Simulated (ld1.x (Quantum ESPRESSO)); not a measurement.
# A PAW potential for niobium, from input to tests

Task: generate the file, and judge it by its errors in other configurations, its logarithmic derivatives, its ghosts and its cutoff.

The numbers are computed with ld1.x (Quantum ESPRESSO) 7.5 (PBEsol, scalar-relativistic, spin-unpolarised reference atom).

**1. The design**

Typed settings, in words:

```
element                 : niobium (Nb, Z = 41)
type                    : PAW
frozen core             : [Ar] 3d10
valence charge          : 13
reference configuration : 4s2 4p6 4d3 5s0 5p0 (charge +2)
partial waves           : 4s (bound): rcut 1.85, rcutus 2.30 bohr; 5s (bound, empty): rcut 1.85, rcutus 2.30 bohr; 4p (bound): rcut 1.65, rcutus 1.80 bohr; 5p (bound, empty): rcut 1.65, rcutus 1.80 bohr; 4d (bound): rcut 1.40, rcutus 1.60 bohr; 4d channel at -0.55 Ry: rcut 1.40, rcutus 1.60 bohr
local potential         : all-electron potential smoothed inside 1.45 bohr (lloc = -1)
core correction         : Bessel-smoothed model core inside 1.40 bohr
augmentation charge     : BESSEL, radius 1.35 bohr
```

**2. Generating the potential**

Nb.in reads:

```
 &input
   title='Nb', zed=41., rel=1, dft='PBESOL', iswitch=3,
   config='[Kr] 4d3 5s0 5p0',
   nld=3, rlderiv=2.50, eminld=-8.0, emaxld=5.0, deld=0.04
 /
 &inputp
   pseudotype=3, lpaw=.true., tm=.true., lloc=-1, rcloc=1.45,
   nlcc=.true., new_core_ps=.true., rcore=1.40,
   which_augfun='BESSEL', rmatch_augfun=1.35,
   file_pseudopw='Nb.UPF', file_wfcaegen='ae.wfc', file_wfcncgen='nc.wfc', file_beta='beta', file_chi='chi', file_wfcusgen='us.wfc'
 /
6
4S  1  0   2.00   0.00  1.85  2.30  0.0
5S  2  0   0.00   0.00  1.85  2.30  0.0
4P  2  1   6.00   0.00  1.65  1.80  0.0
5P  3  1   0.00   0.00  1.65  1.80  0.0
4D  3  2   3.00   0.00  1.40  1.60  0.0
4D  3  2   0.00  -0.55  1.40  1.60  0.0
 &test
   configts(1)='4s2 4p6 4d3 5s0 5p0'
 /
```

Command:

```console
$ ld1.x < Nb.in > Nb.out
```

The output, Nb.out (without the banner and most projector matrices):

```text
     Program LD1 v.7.5
     --------------------------- All-electron run ----------------------------

     Nb
     scalar relativistic calculation

     atomic number is 41.00
     dft =PBESOL   lsd =0 sic =0 latt =0  beta=0.20 tr2=1.0E-14
     Exchange-correlation= PBESOL
                           (   1   4  10   8   0   0   0)
     mesh =1227 r(mesh) = 100.62774 a.u. xmin = -7.00 dx = 0.01250
     1 Ry =  13.60569312 eV, c = 137.03599908

     n l     nl                  e(Ry)          e(Ha)          e(eV)
     1 0     1S 1( 2.00)     -1382.8179      -691.4090    -18814.1960
     2 0     2S 1( 2.00)      -194.5529       -97.2765     -2647.0274
     2 1     2P 1( 6.00)      -173.8946       -86.9473     -2365.9562
     3 0     3S 1( 2.00)       -33.5225       -16.7613      -456.0972
     3 1     3P 1( 6.00)       -26.7713       -13.3856      -364.2415
     4 0     4S 1( 2.00)        -5.5733        -2.7866       -75.8283
     4 1     4P 1( 6.00)        -3.8093        -1.9046       -51.8279
     3 2     3D 1(10.00)       -15.7265        -7.8633      -213.9702
     4 2     4D 1( 3.00)        -1.4023        -0.7011       -19.0790
     5 0     5S 1( 0.00)        -1.2358        -0.6179       -16.8140
     5 1     5P 1( 0.00)        -0.8866        -0.4433       -12.0626

     final scf error:  7.8E-15 reached in  23 iterations

     Etot =   -7633.477140 Ry,   -3816.738570 Ha, -103858.747435 eV

     Ekin =    7859.157589 Ry,    3929.578795 Ha,  106929.286362 eV
     Encl =  -18345.460897 Ry,   -9172.730449 Ha, -249602.711165 eV
     Eh   =    3084.974717 Ry,    1542.487358 Ha,   41973.219285 eV
     Exc  =    -232.148549 Ry,    -116.074275 Ha,   -3158.541917 eV

     normalization and overlap integrals

     s(1S/1S) =  1.000000  <r> =   0.0361  <r2> =    0.0018  r(max) =   0.0235
     s(2S/2S) =  1.000000  <r> =   0.1581  <r2> =    0.0295  r(max) =   0.1335
     s(2P/2P) =  1.000000  <r> =   0.1378  <r2> =    0.0232  r(max) =   0.1066
     s(3S/3S) =  1.000000  <r> =   0.4435  <r2> =    0.2255  r(max) =   0.3961
     s(3P/3P) =  1.000000  <r> =   0.4461  <r2> =    0.2317  r(max) =   0.3912
     s(4S/4S) =  1.000000  <r> =   1.1549  <r2> =    1.5119  r(max) =   1.0242
     s(4P/4P) =  1.000000  <r> =   1.2910  <r2> =    1.9091  r(max) =   1.1179
     s(3D/3D) =  1.000000  <r> =   0.4331  <r2> =    0.2262  r(max) =   0.3325
     s(4D/4D) =  1.000000  <r> =   1.8494  <r2> =    4.0746  r(max) =   1.4534
     s(5S/5S) =  1.000000  <r> =   3.0417  <r2> =   10.3954  r(max) =   2.7154
     s(5P/5P) =  1.000000  <r> =   3.6583  <r2> =   15.0584  r(max) =   3.2754

     ------------------------ End of All-electron run ------------------------

     --------------------- Generating PAW atomic setup --------------------

      Generating local potential from pseudized AE potential:
      Matching radius rcloc =   1.4500

      Local pseudo, rcloc= 1.435 Estimated cut-off energy=    11.63 Ry

      Computing core charge for nlcc:

       r > 1.42 : true rho core
      Core charge pseudized with two Bessel functions
      Integrated core pseudo-charge :   0.77
      Wfc-us  4S rcutus= 2.308  Estimated cut-off energy=    10.87 Ry
      Wfc-us  5S rcutus= 2.308  Estimated cut-off energy=    22.42 Ry
      Wfc-us  4P rcutus= 1.798  Estimated cut-off energy=    25.72 Ry
      Wfc-us  5P rcutus= 1.798  Estimated cut-off energy=    45.60 Ry
      Wfc-us  4D rcutus= 1.586  Estimated cut-off energy=    44.49 Ry
      Wfc-us  4D rcutus= 1.586  Estimated cut-off energy=    46.49 Ry

     Required augmentation: BESSEL   radius:    1.350000
     Suggested rho cutoff for augmentation:  53.26 Ry

     Estimated PAW energy = -327.719108 Ryd

     The PAW screened D coefficients
     3.19846     7.33446     0.00000     0.00000     0.00000     0.00000
     7.33446     8.07787     0.00000     0.00000     0.00000     0.00000
     0.00000     0.00000     2.00339     1.23879     0.00000     0.00000
     0.00000     0.00000     1.23879     0.56371     0.00000     0.00000
     0.00000     0.00000     0.00000     0.00000     0.25924     0.20597
     0.00000     0.00000     0.00000     0.00000     0.20597     0.16643

     The PAW descreened D coefficients (US)
     5.34468    -0.38182     0.00000     0.00000     0.00000     0.00000
    -0.38182    -2.07061     0.00000     0.00000     0.00000     0.00000
     0.00000     0.00000     1.13456    -0.18060     0.00000     0.00000
     0.00000     0.00000    -0.18060    -0.42864     0.00000     0.00000
     0.00000     0.00000     0.00000     0.00000     0.23804     0.22602
     0.00000     0.00000     0.00000     0.00000     0.22602     0.21349

     ------------------- End of pseudopotential generation -------------------

     [... the all-electron block is printed once more ...]


     Computing logarithmic derivative in   2.50352
     Computing logarithmic derivative in   2.50352
     Computing the partial wave expansion
     R is outside the sphere for l=    0 j= 0.00
     R is outside the sphere for l=    0 j= 0.00
     R is outside the sphere for l=    1 j= 0.00
     R is outside the sphere for l=    1 j= 0.00
     R is outside the sphere for l=    2 j= 0.00
     R is outside the sphere for l=    2 j= 0.00

     ---------------------- Testing the pseudopotential ----------------------

     Nb
     scalar relativistic calculation

     atomic number is 41.00   valence charge is 13.00
     dft = SLA  PW   PSX  PSC   lsd =0 sic =0 latt =0  beta=0.20 tr2=1.0E-14
     mesh =1227 r(mesh) = 100.62774 xmin = -7.00 dx = 0.01250

     n l     nl             e AE (Ry)        e PS (Ry)    De AE-PS (Ry)
     1 0     4S   1( 2.00)       -5.57327       -5.57328        0.00000
     2 1     4P   1( 6.00)       -3.80928       -3.80928        0.00000
     3 2     4D   1( 3.00)       -1.40228       -1.40229        0.00000
     2 0     5S   1( 0.00)       -1.23580       -1.23581        0.00000
     3 1     5P   1( 0.00)       -0.88659       -0.88658       -0.00001

     eps = 8.3E-15  iter =163

     Etot =   -7633.477140 Ry,   -3816.738570 Ha, -103858.747435 eV
     Etotps =  -327.719115 Ry,    -163.859558 Ha,   -4458.845711 eV

     Ekin =     161.611196 Ry,      80.805598 Ha,    2198.832343 eV
     Encl =    -334.953695 Ry,    -167.476848 Ha,   -4557.277190 eV
     Ehrt =      77.771934 Ry,      38.885967 Ha,    1058.141066 eV
     Ecxc =    -232.148550 Ry,    -116.074275 Ha,   -3158.541930 eV
     (Ecc =      -0.712168 Ry,      -0.356084 Ha,      -9.689538 eV)

     ---------------------- End of pseudopotential test ----------------------
```

Wall time 4.7 s (1 thread of Neoverse-V1, shared host). This counts the later configuration tests of the new file too.

Partial waves on a coarse radial grid (AE all-electron, PS pseudo):

| r (bohr) | 4s AE | 4s PS | 5p AE | 5p PS |
| --- | --- | --- | --- | --- |
| 0.115 | 0.3648 | 0.1708 | -0.0881 | -0.0204 |
| 0.230 | -0.2893 | 0.3350 | 0.1162 | -0.0775 |
| 0.345 | -0.5775 | 0.4862 | 0.1742 | -0.1597 |
| 0.460 | -0.2916 | 0.6188 | 0.0831 | -0.2507 |
| 0.575 | 0.1832 | 0.7284 | -0.0558 | -0.3331 |
| 0.690 | 0.6049 | 0.8117 | -0.1786 | -0.3921 |
| 0.805 | 0.8908 | 0.8671 | -0.2600 | -0.4184 |
| 0.920 | 1.0397 | 0.8942 | -0.2960 | -0.4095 |
| 1.035 | 1.0798 | 0.8942 | -0.2920 | -0.3688 |
| 1.150 | 1.0447 | 0.8697 | -0.2570 | -0.3042 |
| 1.265 | 0.9644 | 0.8243 | -0.2001 | -0.2250 |
| 1.380 | 0.8614 | 0.7623 | -0.1294 | -0.1397 |
| 1.495 | 0.7509 | 0.6887 | -0.0513 | -0.0540 |
| 1.610 | 0.6428 | 0.6085 | 0.0294 | 0.0291 |
| 1.725 | 0.5425 | 0.5265 | 0.1089 | 0.1089 |
| 1.840 | 0.4526 | 0.4469 | 0.1849 | 0.1849 |
| 1.955 | 0.3743 | 0.3730 | 0.2556 | 0.2556 |
| 2.070 | 0.3072 | 0.3071 | 0.3200 | 0.3200 |
| 2.185 | 0.2505 | 0.2506 | 0.3775 | 0.3775 |
| 2.300 | 0.2032 | 0.2032 | 0.4279 | 0.4279 |
| 2.415 | 0.1641 | 0.1641 | 0.4711 | 0.4711 |
| 2.530 | 0.1320 | 0.1320 | 0.5074 | 0.5074 |
| 2.645 | 0.1058 | 0.1058 | 0.5371 | 0.5371 |
| 2.760 | 0.0846 | 0.0846 | 0.5604 | 0.5604 |
| 2.875 | 0.0675 | 0.0675 | 0.5780 | 0.5780 |
| 2.990 | 0.0536 | 0.0536 | 0.5903 | 0.5903 |

(Continued in part 2 of 2.)
